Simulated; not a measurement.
# CO on a two-dimensional sheet of InSb of the honeycomb type: a line through a two-coordinate scan, part 2 of 2

How does the energy of CO on a two-dimensional sheet of InSb of the honeycomb type (2 atoms of substrate and one adsorbate in a 1 × 1 cell) vary with height of C3 above the plane of In1, at tilt of the C3-O4 axis from the surface normal = 30°?

DFT PBE+D3(BJ), scalar-relativistic, plane waves, PAW.

**7. Point (30°, 2.47 Å)**

File input.yaml:

```yaml
crystal:
  lattice:
    - [4.6453220799, 0.0, 0.0]
    - [-2.32266104, 4.0229669299, 0.0]
    - [0.0, 0.0, 18.77455784]
  atoms:
    - { symbol: In, position: [0.3333333333, 0.6666666667, 0.2543100019] }
    - { symbol: Sb, position: [0.6666666667, 0.3333333333, 0.2130542852] }
    - { symbol: C, position: [0.0, 0.5, 0.385871023] }
    - { symbol: O, position: [0.1248567893, 0.5, 0.4393790458] }
basis:
  ecutwfc: 420
kpoints:
  mp_grid: { grid: [6, 6, 1] }
hamiltonian:
  xc: pbe
  pseudopotentials: { kind: paw, paw: { folder: soft_1 } }
  dispersion: d3bj
scf:
  occupations: { method: gaussian, width: 0.05 }
output:
  forces: true
  eigenvalues: true
efield:
  axis: 3
  dipole_correction: true
  ramp_width: 0.04
```

Started as:

```bash
$ dft run input.yaml --threads 1 --pin off --max-ram 3072MiB --backend cpu --events-out ev --progress --plain --runs-dir out
```

The program printed (excerpt; [...] marks lines left out):

```text
Warning: RAYON_NUM_THREADS=1 ignored (pool sized by the plan → 1); use --threads N
[...]
Pseudopotentials: kind: paw
Pseudopotential: In, paw, valence charge 13, recommended cutoff 420 eV (normal), <dir>
Pseudopotential: Sb, paw, valence charge 15, recommended cutoff 420 eV (normal), <dir>
Pseudopotential: C, paw, valence charge 4, recommended cutoff 420 eV (normal), <dir>
Pseudopotential: O, paw, valence charge 6, recommended cutoff 420 eV (normal), <dir>
Functional definition: PBE
[...]
Crystal: 4 atoms, lattice volume = 350.859 Å³
Basis set: ecut = 420 eV, 6849 PW (Γ), exchange–correlation on 64×64×256 points (8 copies of the dense FFT grid, shifted against one another)
Bands: 23, of which v1, the nominal top of the filled ones, is band 19 counted from 1 (18 counted from 0)
Symmetry: 1 space group operations
Space group: P1 (ITA 1), of the structure as read, at distance tolerance 7.1e-5 Å
[...]
SCF iter  10: F=-12898.727877 eV  HF=-12898.727877 eV  |F-HF|=3.35e-9  |Δ(HF+E_count)|=   1.79e-7  Δρ=4.27e-6  dr2=4.82e-8  ethr=2.63e-10  p=0.071 e·Å  D=3.64e-2 V/Å  ΔV_dip=-0.68 eV  dr2_dipole=1.74e-9  V_vac-E_F(+/−)=4.20/4.89 eV  ⟨swp⟩=5.3  Hψ=2357  notcnv=0
[...]
SCF converged after 10 iterations
Free energy (F): -12898.727877 eV
[...]
E sigma→0 (E₀):  -12898.727877 eV
Fermi energy:    -1.548021 eV
Dipole field:    D = 0.036489 V/Å  (p = 0.070752 e·Å, saw-weighted, corrected)
Work function:   Φ+ = 4.2037 eV   Φ− = 4.8887 eV
Levels:          The Fermi level and band energies are counted from a zero that moves with the ramp; work functions are not
[...]
--- Forces (eV/Å), atoms counted from 1 ---
  atom   1  In     0.11478682     0.08539272    -0.19658729
  atom   2  Sb    -0.22912192    -0.20670947    -0.43534299
  atom   3  C      0.98601112     0.25170686     2.24854614
  atom   4  O     -0.87172943    -0.13040188    -1.61674330
[...]
--- Band table (eV; the first three rows and the last of 20) ---
[... band rows left out ...]
[...]
```

It took 22 s on 1 thread of Arm Neoverse V1, shared host; peak memory 0.51 GiB.

This gives gap on the mesh 0.69 eV (a mesh can miss band crossings, so it may be none); dipole along +c 0.071 e·Å per cell.

**8. The run at (30°, 2.97 Å)**

Edit input.yaml of step 7 so:

```diff
@@ -8,4 +8,4 @@
     - { symbol: Sb, position: [0.6666666667, 0.3333333333, 0.2130542852] }
-    - { symbol: C, position: [0.0, 0.5, 0.385871023] }
-    - { symbol: O, position: [0.1248567893, 0.5, 0.4393790458] }
+    - { symbol: C, position: [0.0, 0.5, 0.4125028086] }
+    - { symbol: O, position: [0.1248567893, 0.5, 0.4660108314] }
 basis:
```

Started as:

```bash
$ dft run input.yaml --threads 1 --pin off --max-ram 3072MiB --backend cpu --events-out ev --progress --plain --runs-dir out
```

The program printed (excerpt; [...] marks lines left out):

```text
Warning: RAYON_NUM_THREADS=1 ignored (pool sized by the plan → 1); use --threads N
[...]
[... 6 set-up lines as earlier in the session ...]
[...]
Crystal: 4 atoms, lattice volume = 350.859 Å³
Basis set: ecut = 420 eV, 6849 PW (Γ), exchange–correlation on 64×64×256 points (8 copies of the dense FFT grid, shifted against one another)
Bands: 23, of which v1, the nominal top of the filled ones, is band 19 counted from 1 (18 counted from 0)
[... 2 set-up lines as earlier in the session ...]
[...]
SCF iter  10: F=-12898.901685 eV  HF=-12898.901685 eV  |F-HF|=6.00e-9  |Δ(HF+E_count)|=   1.88e-7  Δρ=1.44e-6  dr2=6.40e-9  ethr=2.63e-10  p=0.079 e·Å  D=4.10e-2 V/Å  ΔV_dip=-0.77 eV  dr2_dipole=5.98e-11  V_vac-E_F(+/−)=4.01/4.78 eV  ⟨swp⟩=7.2  Hψ=2199  notcnv=0
[...]
SCF converged after 10 iterations
Free energy (F): -12898.901685 eV
[...]
E sigma→0 (E₀):  -12898.901685 eV
Fermi energy:    -1.411095 eV
Dipole field:    D = 0.040995 V/Å  (p = 0.079487 e·Å, saw-weighted, corrected)
Work function:   Φ+ = 4.0121 eV   Φ− = 4.7818 eV
Levels:          The Fermi level and band energies are counted from a zero that moves with the ramp; work functions are not
[...]
--- Forces (eV/Å), atoms counted from 1 ---
  atom   1  In     0.02021531     0.01657401    -0.02421652
  atom   2  Sb    -0.08195943    -0.07451453    -0.13601043
  atom   3  C      1.15369724     0.10590590     2.17196371
  atom   4  O     -1.09190396    -0.04796779    -2.01174296
[...]
--- Band table (eV; the first three rows and the last of 20) ---
[... band rows left out ...]
[...]
```

Run time: 21 s. Hardware: 1 thread of Arm Neoverse V1, shared host; peak memory 0.51 GiB.

From the log: gap on the mesh 0.74 eV; ionisation potential 4.38 eV (top face), 5.15 eV (bottom face); electron affinity 3.64 eV (top face), 4.41 eV (bottom face); dipole along +c 0.079 e·Å per cell.

**9. What came out**

What follows sums up all 2 parts.

```
height of C3 above the plane of In1 (Å)  step  energy (eV)  slope (eV per Å)  band gap on the k-mesh (eV)  dipole moment (e·Å)
                                   1.42     3         2.33             −4.73                         0.00               −0.055
                                   1.64     4         1.51             −3.08                         0.00               −0.006
                                   1.86     –         0.94             −2.11                         0.00                0.036
                                   2.12     5         0.50             −1.29                         0.34                0.059
                                   2.47     7         0.17             −0.63                         0.69                0.071
                                   2.97     8         0.00             −0.16                         0.74                0.080
```

Energies count from the lowest point of the line. Rows without a step come from runs not printed here or follow by symmetry. Slopes come from the forces (and the stress, where the cell changes), not from differences of energies.

| run | outcome |
| --- | --- |
| step 6, run with chi_scale 0.3, ecutwfc left out (against step 5) | 0.0 meV/atom |

**Reading.** Along this line the energy keeps falling to 2.97 Å, the edge of the range. The highest point computed, at 1.42 Å, lies 2.33 eV above the lowest. The gap on the mesh reads zero on part of the line; semilocal functionals close small gaps early. This is one cut through a surface in two coordinates; the map's lowest point lies off it. The gap on the mesh closes on part of the grid. Spin-orbit coupling is left out, which matters for the bands of Sb.
